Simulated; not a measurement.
# Se3S: from a guess to a relaxed structure, part 4 of 4

Aim: relax a trial structure of Se3S and see where it ends, then test the end with a random kick.

DFT PBE, scalar-relativistic, plane waves, PAW. Earlier steps stand in the parts before.

### Step 8. Kicked and relaxed without symmetry

Atoms are moved at random (σ = 0.05 Å a coordinate) and the cell is strained at random (σ = 1.5 % a component).

Contents of input.yaml:

```yaml
crystal:
  lattice:
    - [0.0183562284, -3.6630765966, -0.0499575157]
    - [-7.1894030452, 0.0367124568, 0.0705466386]
    - [0.0853044833, -0.1208165309, -8.7916767598]
  atoms:
    - { symbol: Se, position: [0.486012766, 0.5074358739, 0.5037165446] }
    - { symbol: Se, position: [0.5124757617, 0.0065795448, 0.4982728409] }
    - { symbol: Se, position: [0.0135741416, 0.7517666926, 0.4964778348] }
    - { symbol: Se, position: [-0.0246626892, 0.2446397653, 0.5127559101] }
    - { symbol: Se, position: [0.5386909387, 0.7506372821, -0.0035853619] }
    - { symbol: Se, position: [0.4801076156, 0.2491333064, -0.0092266241] }
    - { symbol: S, position: [1.0059914836, 0.4865647557, 0.0006709222] }
    - { symbol: S, position: [0.987809982, 0.0032427791, 0.0009179334] }
basis:
  ecutwfc: 420
kpoints:
  mp_grid: { grid: [6, 4, 2] }
hamiltonian:
  xc: pbe
scf:
  occupations: { method: gaussian, width: 0.1 }
output:
  forces: true
  stress: true
  eigenvalues: true
relax:
  adjacent_minimum: "off"
  f_tol: 0.015
  max_steps: 120
  cell: { stress_tol: 0.15 }
```

The run is started by

```console
$ dft run input.yaml --threads 1 --pin off --max-ram 2048MiB --backend cpu --events-out ev --progress --plain --runs-dir out
```

Standard output:

```text
Warning: RAYON_NUM_THREADS=1 ignored (pool sized by the plan → 1); use --threads N
Engine: dft, x86_64-unknown-linux-gnu
Pseudopotentials: kind: paw
Pseudopotential: Se, paw, valence charge 16, recommended cutoff 420 eV (normal), Se.paw
Pseudopotential: S, paw, valence charge 6, recommended cutoff 420 eV (normal), S.paw
Functional definition: PBE
  parameter kappa = 0.804
  parameter beta = 0.06672455060314922
  exchange = pbe_x(kappa = kappa, mu = beta*pi^2/3)
  correlation = pbe_c(beta = beta)
Crystal: 8 atoms, lattice volume = 231.461 Å³
Basis set: ecut = 420 eV, 4511 PW (Γ), exchange–correlation on 50×100×120 points (8 copies of the dense FFT grid, shifted against one another)
Bands: 65, of which v1, the nominal top of the filled ones, is band 54 counted from 1 (53 counted from 0)
Symmetry: 1 space group operations
Space group: P1 (ITA 1), of the structure as read, at distance tolerance 6.1e-5 Å
k-points: 28 of 48 (time reversal used)
Non-local potential: Se, projectors of the file, l = 0: 2, l = 1: 2, l = 2: 3, l = 3: 1
Non-local potential: S, projectors of the file, l = 0: 2, l = 1: 2, l = 2: 2
PAW form: soft (Blöchl's): semilocal exchange-correlation on the pseudo side does not see the compensation charge
PAW one-centre angular grid: Se, 590 points (default); XC on 64 Gauss nodes
PAW one-centre angular grid: S, 110 points (default); XC on 64 Gauss nodes
Initial density: superposition of atomic densities (neutral atoms: chi_scale 0, normalization atom), corrected by the library's trained network
Initial wavefunctions: pseudopotential atomic-orbital guess
Functional: x = pbe(κ = 0.804, μ = 0.2195149727645171), c = pbe(β = 0.06672455060314922)
SCF iter   1: F=—  HF=-34616.176369 eV  |F-HF|=—  |Δ(HF+E_count)|=         —  Δρ=3.04e-3  dr2=3.07e-2  ethr=1.77e-3  ⟨swp⟩=5.4  Hψ=6475  notcnv=0  defer=18
preconditioner: auto → LDOS  [metal: Δε(μ)=0.042 eV  Ē_g=9.787 eV  σ=0.100 eV  W_gap=0.23  n_scr=56 (ndim 8)  ℏωp=16.9 eV  f_vac=0.242  D(μ)=1.96/eV (n_scr^D=8)  β→1.0]
SCF iter   2: F=—  HF=-34616.174002 eV  |F-HF|=—  |Δ(HF+E_count)|=   2.37e-3  Δρ=1.58e-3  dr2=1.20e-2  ethr=2.84e-5  ⟨swp⟩=2.0  Hψ=2854  notcnv=0  defer=83
SCF iter   3: F=—  HF=-34616.171974 eV  |F-HF|=—  |Δ(HF+E_count)|=   2.03e-3  Δρ=6.01e-4  dr2=3.46e-3  ethr=1.12e-5  ⟨swp⟩=2.0  Hψ=2334  notcnv=0  defer=83
SCF iter   4: F=—  HF=-34616.171446 eV  |F-HF|=—  |Δ(HF+E_count)|=   5.27e-4  Δρ=1.97e-4  dr2=2.19e-4  ethr=3.21e-6  ⟨swp⟩=2.0  Hψ=2076  notcnv=0  defer=83
SCF iter   5: F=—  HF=-34616.171412 eV  |F-HF|=—  |Δ(HF+E_count)|=   3.43e-5  Δρ=5.69e-5  dr2=1.36e-5  ethr=2.03e-7  ⟨swp⟩=2.0  Hψ=2168  notcnv=0  defer=83
SCF iter   6: F=—  HF=-34616.171380 eV  |F-HF|=—  |Δ(HF+E_count)|=   3.21e-5  Δρ=2.22e-5  dr2=2.09e-6  ethr=1.26e-8  ⟨swp⟩=2.0  Hψ=2347  notcnv=0  defer=79
SCF iter   7: F=—  HF=-34616.171381 eV  |F-HF|=—  |Δ(HF+E_count)|=   4.57e-7  Δρ=7.12e-6  dr2=2.33e-7  ethr=1.94e-9  ⟨swp⟩=2.0  Hψ=2185  notcnv=0  defer=79
SCF iter   8: F=—  HF=-34616.171381 eV  |F-HF|=—  |Δ(HF+E_count)|=   6.09e-8  Δρ=3.76e-6  dr2=1.16e-7  ethr=9.26e-11  ⟨swp⟩=9.7  Hψ=8101  notcnv=0
SCF iter   9: F=-34616.171381 eV  HF=-34616.171381 eV  |F-HF|=5.02e-10  |Δ(HF+E_count)|=   7.18e-9  Δρ=1.05e-6  dr2=3.46e-9  ethr=9.26e-11  ⟨swp⟩=4.0  Hψ=5585  notcnv=0
SCF 1 converged in 9 iterations: F = -34616.171381 eV  dr2 = 3.46e-9
relax step   1: F+E_penalty+E_count = -34616.17138058 eV  Δ(F+E_penalty+E_count) = +0.000e0 eV  max|allowed force component| = 9.003e-1 eV/Å  Δτ_max = 0.0000 Å  P = +1.156 GPa  Ω = 231.461 Å³  (9 SCF iters, dr2 threshold 1.00e-7 eV, accepted)
Crystal: 8 atoms, lattice volume = 233.869 Å³
Basis set: ecut = 420 eV, 4547 PW (Γ), exchange–correlation on 50×100×120 points (8 copies of the dense FFT grid, shifted against one another)
Initial density: handed on by an earlier stage of this run
Initial wavefunctions: those handed on with the density
iter 1 solved again at ethr=6.58e-5 eV; its pass at ethr=3.10e-3 eV (dr2=7.11e-2 eV) is discarded
SCF iter   1: F=—  HF=-34616.332920 eV  |F-HF|=—  |Δ(HF+E_count)|=         —  Δρ=3.95e-3  dr2=7.13e-2  ethr=6.58e-5  ⟨swp⟩=1.8  Hψ=9380  notcnv=0
preconditioner: auto → LDOS  [metal: Δε(μ)=0.045 eV  Ē_g=9.715 eV  σ=0.100 eV  W_gap=0.24  n_scr=56 (ndim 8)  ℏωp=16.8 eV  f_vac=0.240  D(μ)=3.20/eV (n_scr^D=10)  β→1.0]
SCF iter   2: F=—  HF=-34616.326040 eV  |F-HF|=—  |Δ(HF+E_count)|=   6.88e-3  Δρ=1.51e-3  dr2=1.29e-2  ethr=6.58e-5  ⟨swp⟩=2.3  Hψ=2540  notcnv=0
SCF iter   3: F=—  HF=-34616.323724 eV  |F-HF|=—  |Δ(HF+E_count)|=   2.32e-3  Δρ=5.56e-4  dr2=3.00e-3  ethr=1.19e-5  ⟨swp⟩=2.0  Hψ=2356  notcnv=0
SCF iter   4: F=—  HF=-34616.323231 eV  |F-HF|=—  |Δ(HF+E_count)|=   4.93e-4  Δρ=1.53e-4  dr2=1.60e-4  ethr=2.78e-6  ⟨swp⟩=2.0  Hψ=2245  notcnv=0
SCF iter   5: F=—  HF=-34616.323161 eV  |F-HF|=—  |Δ(HF+E_count)|=   7.01e-5  Δρ=3.09e-5  dr2=6.31e-6  ethr=1.49e-7  ⟨swp⟩=2.0  Hψ=2237  notcnv=0
SCF iter   6: F=-34616.323161 eV  HF=-34616.323161 eV  |F-HF|=2.08e-7  |Δ(HF+E_count)|=   2.48e-7  Δρ=1.05e-5  dr2=3.55e-7  ethr=7.41e-10  ⟨swp⟩=8.1  Hψ=9105  notcnv=0
SCF 2 converged in 6 iterations: F = -34616.323161 eV  dr2 = 3.55e-7
relax step   2: F+E_penalty+E_count = -34616.32316080 eV  Δ(F+E_penalty+E_count) = -1.518e-1 eV  max|allowed force component| = 2.891e-1 eV/Å  Δτ_max = 0.0778 Å  P = +0.192 GPa  Ω = 233.869 Å³  energy of the carried Pulay correction = -1.024e-4 eV  (6 SCF iters, dr2 threshold 8.00e-7 eV, accepted)
Crystal: 8 atoms, lattice volume = 234.023 Å³
Basis set: ecut = 420 eV, 4545 PW (Γ), exchange–correlation on 50×100×120 points (8 copies of the dense FFT grid, shifted against one another)
iter 1 solved again at ethr=4.55e-5 eV; its pass at ethr=3.10e-3 eV (dr2=4.91e-2 eV) is discarded
SCF iter   1: F=—  HF=-34616.382697 eV  |F-HF|=—  |Δ(HF+E_count)|=         —  Δρ=5.16e-3  dr2=4.89e-2  ethr=4.55e-5  ⟨swp⟩=2.0  Hψ=8193  notcnv=0  defer=1
preconditioner: auto → LDOS  [metal: Δε(μ)=0.049 eV  Ē_g=9.670 eV  σ=0.100 eV  W_gap=0.26  n_scr=56 (ndim 8)  ℏωp=16.8 eV  f_vac=0.238  D(μ)=2.49/eV (n_scr^D=8)  β→1.0]
SCF iter   2: F=—  HF=-34616.378951 eV  |F-HF|=—  |Δ(HF+E_count)|=   3.75e-3  Δρ=2.15e-3  dr2=1.64e-2  ethr=4.52e-5  ⟨swp⟩=2.1  Hψ=3514  notcnv=0  defer=1
SCF iter   3: F=—  HF=-34616.373448 eV  |F-HF|=—  |Δ(HF+E_count)|=   5.50e-3  Δρ=4.51e-4  dr2=9.38e-4  ethr=1.52e-5  ⟨swp⟩=2.0  Hψ=2947  notcnv=0  defer=1
SCF iter   4: F=—  HF=-34616.373258 eV  |F-HF|=—  |Δ(HF+E_count)|=   1.90e-4  Δρ=1.12e-4  dr2=6.73e-5  ethr=8.69e-7  ⟨swp⟩=2.0  Hψ=2402  notcnv=0  defer=1
SCF iter   5: F=—  HF=-34616.373294 eV  |F-HF|=—  |Δ(HF+E_count)|=   3.65e-5  Δρ=2.39e-5  dr2=1.83e-6  ethr=6.23e-8  ⟨swp⟩=2.0  Hψ=2411  notcnv=0  defer=1
SCF iter   6: F=-34616.373295 eV  HF=-34616.373295 eV  |F-HF|=1.50e-7  |Δ(HF+E_count)|=   8.11e-7  Δρ=8.13e-6  dr2=2.88e-7  ethr=7.41e-10  ⟨swp⟩=7.1  Hψ=8046  notcnv=0
SCF 3 converged in 6 iterations: F = -34616.373295 eV  dr2 = 2.88e-7
relax step   3: F+E_penalty+E_count = -34616.37329496 eV  Δ(F+E_penalty+E_count) = -5.013e-2 eV  max|allowed force component| = 1.053e-1 eV/Å  Δτ_max = 0.2000 Å  P = +0.073 GPa  Ω = 234.023 Å³  energy of the carried Pulay correction = -1.089e-4 eV  (6 SCF iters, dr2 threshold 8.00e-7 eV, accepted)
[... from here on, the SCF cycles and remarks between the steps are left out ...]
relax step   4: F+E_penalty+E_count = -34616.38452318 eV  Δ(F+E_penalty+E_count) = -1.123e-2 eV  max|allowed force component| = 4.010e-2 eV/Å  Δτ_max = 0.1751 Å  P = -0.194 GPa  Ω = 237.107 Å³  energy of the carried Pulay correction = -2.384e-4 eV  (6 SCF iters, dr2 threshold 6.93e-7 eV, accepted)
relax step   5: F+E_penalty+E_count = -34616.38675709 eV  Δ(F+E_penalty+E_count) = -2.234e-3 eV  max|allowed force component| = 3.173e-2 eV/Å  Δτ_max = 0.0199 Å  P = -0.133 GPa  Ω = 239.104 Å³  energy of the carried Pulay correction = -3.213e-4 eV  (5 SCF iters, dr2 threshold 4.93e-7 eV, accepted)
relax step   6: F+E_penalty+E_count = -34616.35196052 eV  Δ(F+E_penalty+E_count) = +3.480e-2 eV  max|allowed force component| = 1.876e-1 eV/Å  Δτ_max = 0.1421 Å  P = -0.097 GPa  Ω = 249.460 Å³  energy of the carried Pulay correction = -7.403e-4 eV  (7 SCF iters, dr2 threshold 2.56e-7 eV, rejected (line search))
relax step   7: F+E_penalty+E_count = -34616.38905503 eV  Δ(F+E_penalty+E_count) = -2.298e-3 eV  max|allowed force component| = 1.611e-2 eV/Å  Δτ_max = 0.0548 Å  P = +0.020 GPa  Ω = 239.973 Å³  energy of the carried Pulay correction = -3.571e-4 eV  (10 SCF iters, accepted)
relax step   8: F+E_penalty+E_count = -34616.38889370 eV  Δ(F+E_penalty+E_count) = +1.613e-4 eV  max|allowed force component| = 1.266e-2 eV/Å  Δτ_max = 0.0397 Å  P = -0.043 GPa  Ω = 242.083 Å³  energy of the carried Pulay correction = -4.437e-4 eV  (7 SCF iters, dr2 threshold 1.62e-8 eV, accepted)
relax step   9: F+E_penalty+E_count = -34616.38942002 eV  Δ(F+E_penalty+E_count) = -5.263e-4 eV  max|allowed force component| = 4.887e-3 eV/Å  Δτ_max = 0.0151 Å  P = +0.001 GPa  Ω = 241.397 Å³  energy of the carried Pulay correction = -4.156e-4 eV  (7 SCF iters, accepted)
relax step  10: F+E_penalty+E_count = -34616.38942497 eV  Δ(F+E_penalty+E_count) = -4.950e-6 eV  max|allowed force component| = 3.747e-3 eV/Å  Δτ_max = 0.0111 Å  P = +0.002 GPa  Ω = 241.573 Å³  energy of the carried Pulay correction = -4.228e-4 eV  (7 SCF iters, accepted)
Basis set: ecut = 420 eV, 4715 PW (Γ), exchange–correlation on 50×100×128 points (8 copies of the dense FFT grid, shifted against one another)
Initial wavefunctions: pseudopotential atomic-orbital guess (no wavefunctions were taken with the density)
iter 1 solved again at ethr=2.86e-8 eV; its pass at ethr=3.10e-3 eV (dr2=3.09e-5 eV) is discarded
SCF iter   1: F=—  HF=-34616.342393 eV  |F-HF|=—  |Δ(HF+E_count)|=         —  Δρ=6.74e-4  dr2=2.53e-5  ethr=2.86e-8  ⟨swp⟩=3.1  Hψ=11702  notcnv=0
preconditioner: auto → LDOS  [metal: Δε(μ)=0.035 eV  Ē_g=9.677 eV  σ=0.100 eV  W_gap=0.19  n_scr=56 (ndim 8)  ℏωp=16.6 eV  f_vac=0.261  D(μ)=2.34/eV (n_scr^D=8)  β→1.0]
SCF iter   2: F=—  HF=-34616.389860 eV  |F-HF|=—  |Δ(HF+E_count)|=   4.75e-2  Δρ=2.94e-5  dr2=2.29e-6  ethr=2.34e-8  ⟨swp⟩=3.0  Hψ=2763  notcnv=0
SCF iter   3: F=—  HF=-34616.389760 eV  |F-HF|=—  |Δ(HF+E_count)|=   9.95e-5  Δρ=7.92e-6  dr2=1.33e-7  ethr=2.12e-9  ⟨swp⟩=2.0  Hψ=2498  notcnv=0
SCF iter   4: F=—  HF=-34616.389761 eV  |F-HF|=—  |Δ(HF+E_count)|=   1.35e-6  Δρ=3.81e-6  dr2=5.65e-8  ethr=1.23e-10  ⟨swp⟩=2.0  Hψ=3335  notcnv=0
SCF iter   5: F=—  HF=-34616.389761 eV  |F-HF|=—  |Δ(HF+E_count)|=   4.69e-9  Δρ=8.01e-7  dr2=1.90e-9  ethr=5.23e-11  ⟨swp⟩=2.0  Hψ=3331  notcnv=0
SCF iter   6: F=-34616.389761 eV  HF=-34616.389761 eV  |F-HF|=4.51e-10  |Δ(HF+E_count)|=   1.52e-9  Δρ=2.93e-7  dr2=5.24e-10  ethr=1.00e-12  ⟨swp⟩=5.5  Hψ=7014  notcnv=0
SCF 11 converged in 6 iterations: F = -34616.389761 eV  dr2 = 5.24e-10
relax step  11: F+E_penalty+E_count = -34616.38976146 eV  Δ(F+E_penalty+E_count) = -3.365e-4 eV  max|allowed force component| = 3.731e-3 eV/Å  Δτ_max = 0.0000 Å  P = +0.001 GPa  Ω = 241.573 Å³  stress off target by 3.22e-2 GPa  SCF on the basis re-selected at this cell (its energy is not comparable with the rows above)  (6 SCF iters)
basis re-selected at this cell: Δ(F+E_penalty+E_count) = -3.365e-4 eV, ΔP = -0.001 GPa vs the last step (what re-selecting the basis moved, of the pressure what is left beyond the Pulay correction that the steps carried, after the strain that the cell walked since its last selection, with what the two solves' SCF thresholds leave and, on support functions, any second-order correction that the steps lacked; it is no measure of the basis error at this ecutwfc). The dense FFT grid was sized anew with the basis: this SCF ran on 25×50×64 points, the steps before it on 25×50×60, so part of this shift can come from that change (see relax.cell in the input reference). This SCF's stress stands 3.22e-2 GPa from its target on what of the cell is left free (relax.cell.stress_tol is 1.50e-1 GPa) and its largest allowed force component is 3.73e-3 eV/Å (relax.f_tol is 1.50e-2 eV/Å): within both
SCF converged after 6 iterations
Free energy (F): -34616.389761 eV
Harris-Foulkes:  -34616.389761 eV  (|F-HF|=4.51e-10)
Internal energy: -34616.378024 eV  (E = F + TS)
E sigma→0 (E₀):  -34616.383893 eV
Entropy (-TS):   -0.011738 eV (-1.467 meV/atom)
Fermi energy:    4.599481 eV
--- Per-component energies (eV) ---
  E_band       = -2690.258095
  E_kinetic    = 908.366886
  E_local      = -19268.651497  (includes V_loc(G=0)·N_el)
  E_nonlocal   = -3506.202473
  E_hartree    = 9318.968476
  E_xc         = -812.134770
  E_vxc        = -753.978108  (∫ρ·V_xc dr)
  E_paw        = -12673.751089  (= ΣΔE_a)
  E_vpaw       = 1292.274589  (= ΣTr[D̂ρ^β])
  E_aug_tail   = -0.003541  (compensation charges beyond the density's cutoff)
  E_ewald      = -8582.970016
  E_smearing   = -0.011738  (= −TS)
  E_closure    = 0.000000  (closes the sum)
  Σ components = -34616.389761   (vs F -34616.389761, Δ=0.00e0)
--- Forces (eV/Å), atoms counted from 1 ---
  atom   1  Se    -0.00174308     0.00023002    -0.00336507
  atom   2  Se     0.00050912    -0.00065510    -0.00358965
  atom   3  Se     0.00282545    -0.00039256     0.00373147
  atom   4  Se    -0.00133554     0.00063788     0.00303363
  atom   5  Se    -0.00106211     0.00078700     0.00107250
  atom   6  Se     0.00195460     0.00191294    -0.00039598
  atom   7  S     -0.00029852    -0.00146473    -0.00049608
  atom   8  S     -0.00084871    -0.00105662     0.00001076
  max |Σ_I F_I| component: 1.59e-6 eV/Å
--- Stress (GPa, compression-positive) ---
       -0.029977       0.000266       0.001580
        0.000266       0.032165      -0.001168
        0.001580      -0.001168      -0.000468
  P = ⅓ Tr σ = 0.0006 GPa (0.006 kbar)
--- Band table (eV; the first three rows and the last of 28) ---
  k-point 0: bands = ["-43.6916", "-43.6908", "-43.6883", "-43.6880", "-43.6819", "-43.6512", "-43.6330", "-43.6319", "-43.6316", "-43.6305", "-43.6129", "-43.5814", "-43.5005", "-43.5002", "-43.4832", "-43.4830", "-43.4813", "-43.4743", "-43.4725", "-43.4676", "-43.4646", "-43.4600", "-43.4583", "-43.4510", "-43.4337", "-43.4281", "-43.4278", "-43.4160", "-43.4141", "-43.3974", "-11.3493", "-10.7564", "-8.9458", "-8.9439", "-8.5887", "-8.3754", "-4.4744", "-4.4236", "0.1339", "0.1563", "0.2261", "0.3387", "0.3606", "1.0266", "2.3737", "2.4287", "2.6150", "2.9156", "2.9391", "2.9424", "3.1430", "3.2371", "3.5571", "3.8873", "3.9817", "3.9843", "5.7670", "5.9920", "8.3229", "8.3373", "8.3893", "8.6835", "8.8759", "8.8878", "9.0108"]
  k-point 1: bands = ["-43.6916", "-43.6908", "-43.6883", "-43.6880", "-43.6819", "-43.6512", "-43.6330", "-43.6319", "-43.6316", "-43.6305", "-43.6129", "-43.5814", "-43.5005", "-43.5002", "-43.4832", "-43.4830", "-43.4813", "-43.4743", "-43.4725", "-43.4676", "-43.4646", "-43.4600", "-43.4583", "-43.4510", "-43.4337", "-43.4281", "-43.4278", "-43.4160", "-43.4141", "-43.3974", "-11.3486", "-10.7574", "-8.9450", "-8.9434", "-8.5899", "-8.3761", "-4.4743", "-4.4236", "0.1353", "0.1577", "0.3373", "0.3591", "0.4638", "0.7252", "2.5780", "2.5809", "2.6156", "2.6793", "2.9398", "2.9417", "2.9570", "3.2359", "3.5579", "3.8878", "3.9794", "3.9824", "5.7597", "6.0083", "8.3230", "8.3374", "8.6904", "8.8759", "8.8878", "9.0186", "9.8119"]
  k-point 2: bands = ["-43.6915", "-43.6909", "-43.6883", "-43.6880", "-43.6782", "-43.6514", "-43.6496", "-43.6387", "-43.6240", "-43.6142", "-43.6130", "-43.5853", "-43.5004", "-43.5002", "-43.4832", "-43.4830", "-43.4807", "-43.4766", "-43.4701", "-43.4669", "-43.4653", "-43.4624", "-43.4559", "-43.4516", "-43.4323", "-43.4281", "-43.4278", "-43.4221", "-43.4081", "-43.3987", "-11.1943", "-10.6091", "-9.9750", "-9.4565", "-7.6900", "-7.3077", "-5.0555", "-4.9253", "0.2672", "0.3335", "0.5218", "0.6477", "0.6999", "1.1860", "1.4381", "1.7328", "1.7889", "2.1361", "2.5272", "2.7523", "3.5392", "4.0124", "4.3403", "4.4464", "5.0719", "5.3868", "5.4882", "5.6897", "7.4980", "7.7432", "7.9403", "8.2389", "8.5584", "9.3225", "9.6200"]
  k-point 27: bands = ["-43.6905", "-43.6904", "-43.6886", "-43.6884", "-43.6352", "-43.6350", "-43.6343", "-43.6335", "-43.6313", "-43.6311", "-43.6304", "-43.6295", "-43.5004", "-43.5002", "-43.4834", "-43.4832", "-43.4767", "-43.4765", "-43.4757", "-43.4750", "-43.4574", "-43.4571", "-43.4564", "-43.4556", "-43.4277", "-43.4275", "-43.4141", "-43.4138", "-43.4126", "-43.4116", "-8.5416", "-8.5405", "-8.5403", "-8.5392", "-8.2302", "-8.2295", "-8.0183", "-8.0169", "-0.6944", "-0.6937", "-0.6930", "-0.6919", "-0.4437", "-0.4420", "-0.3814", "-0.3802", "2.9245", "2.9254", "3.0095", "3.0100", "3.0185", "3.0196", "3.2859", "3.2864", "7.5971", "7.5981", "7.7147", "7.7160", "8.2467", "8.2475", "8.2496", "8.2504", "11.3417", "11.3447", "11.4399"]
--- Relaxed structure (10 steps of the walk, 9 accepted, 1 SCFs on fresh bases) ---
  F+E_penalty+E_count = -34616.38976146 eV   max|allowed force component| = 3.731e-3 eV/Å   (the final SCF, on the basis selected at the relaxed cell)
  cell:  # Å, volume = 241.5730 Å³
    - [-0.00011169713305210428, -3.640088003867657, -0.03960636716741266]
    - [-7.286646692122652, 9.920003073972953e-5, 0.030203777543134407]
    - [0.03355073017072361, -0.09071864400354376, -9.108828598275434]
  atoms:
    - { symbol: Se, position: [0.4975272810084409, 0.5015058740882029, 0.4933508790395386] }
    - { symbol: Se, position: [0.4975053424142403, 0.0015094962284249482, 0.4931581201987148] }
    - { symbol: Se, position: [-0.003290745764633597, 0.7517060291220582, 0.5086436248204561] }
    - { symbol: Se, position: [-0.003240862990945434, 0.2516423962662194, 0.5083909541970473] }
    - { symbol: Se, position: [0.5029680059544003, 0.7483942861422227, -0.001304408220447689] }
    - { symbol: Se, position: [0.5030558170494808, 0.24844142507170403, -0.0014050742563721705] }
    - { symbol: S, position: [1.0027254042204337, 0.4984044307221016, -0.00043928264806500405] }
    - { symbol: S, position: [1.0027497581085834, -0.0016039377409340896, -0.0003948131308722574] }
```

It took 3.4 min on 1 thread of Intel Xeon 6975P-C (Granite Rapids), shared host; peak memory 0.68 GiB.

The steps of the relaxation:

```csv
step,E - E(step 1) (eV/cell),largest force component (eV/Å),pressure (GPa),volume (Å³)
1,0.0000,0.9003,1.16,231.46
2,-0.1518,0.2891,0.19,233.87
3,-0.2019,0.1053,0.07,234.02
4,-0.2131,0.0401,-0.19,237.11
5,-0.2154,0.0317,-0.13,239.10
6,-0.1806,0.1876,-0.10,249.46
7,-0.2177,0.0161,0.02,239.97
8,-0.2175,0.0127,-0.04,242.08
9,-0.2180,0.0049,0.00,241.40
10,-0.2180,0.0037,0.00,241.57
11,-0.2184,0.0037,0.00,241.57
```

Step 1 is the start. Step 11 repeats the geometry before it on a plane-wave basis chosen anew for that cell, so its energy need not be comparable with the rows above. Step 6 was tried and not accepted.

|  | before | after | change |
| --- | --- | --- | --- |
| a (Å) | 3.663 | 3.640 | -0.6 % |
| b (Å) | 7.190 | 7.287 | +1.3 % |
| c (Å) | 8.793 | 9.109 | +3.6 % |
| α (°) | 91.12 | 90.45 | -0.7 % |
| β (°) | 88.43 | 88.81 | +0.4 % |
| γ (°) | 90.59 | 90.00 | -0.6 % |
| volume (Å³/atom) | 28.93 | 30.20 | +4.4 % |
| shortest distance (Å) | 2.401 | 2.574 | +7.2 % |
| space group (0.01 Å) | P1 | P1 | same |

Against the unmoved cell on the same mesh the energy changed by -0.5 meV/atom and the volume by +3.0 %. At a tolerance of 0.1 Å, which suits this loose relaxation, its space group is C2.

### Step 9. Results

This closing draws on all 4 parts. Changes of volume or cell count from the first structure of part 1.

| quantity | value |
| --- | --- |
| symmetry at the end (tolerance 0.05 Å) | space group P4/mmm (No. 123) |
| conventional cell | a = 3.647 Å, b = 3.647 Å, c = 8.819 Å, α = 90.00°, β = 90.00°, γ = 90.00° |
| volume | 29.32 Å³/atom |
| energy over the elements | +0.31 eV/atom |
| gap on the mesh | none (metal) |

In words: The space group P4/mmm (No. 123) is kept, and the volume per atom grows by 30.8 % from the first guess. The formation energy is positive, so the separate elements lie lower. The kick test gives no clear verdict at this accuracy. Spin polarisation is off in the runs that give these values; a magnetic solution could lie lower. Where a structure here is layered, its layers are held mostly by dispersion, which this level lacks, so their spacing and the stiffness across them are unreliable there.
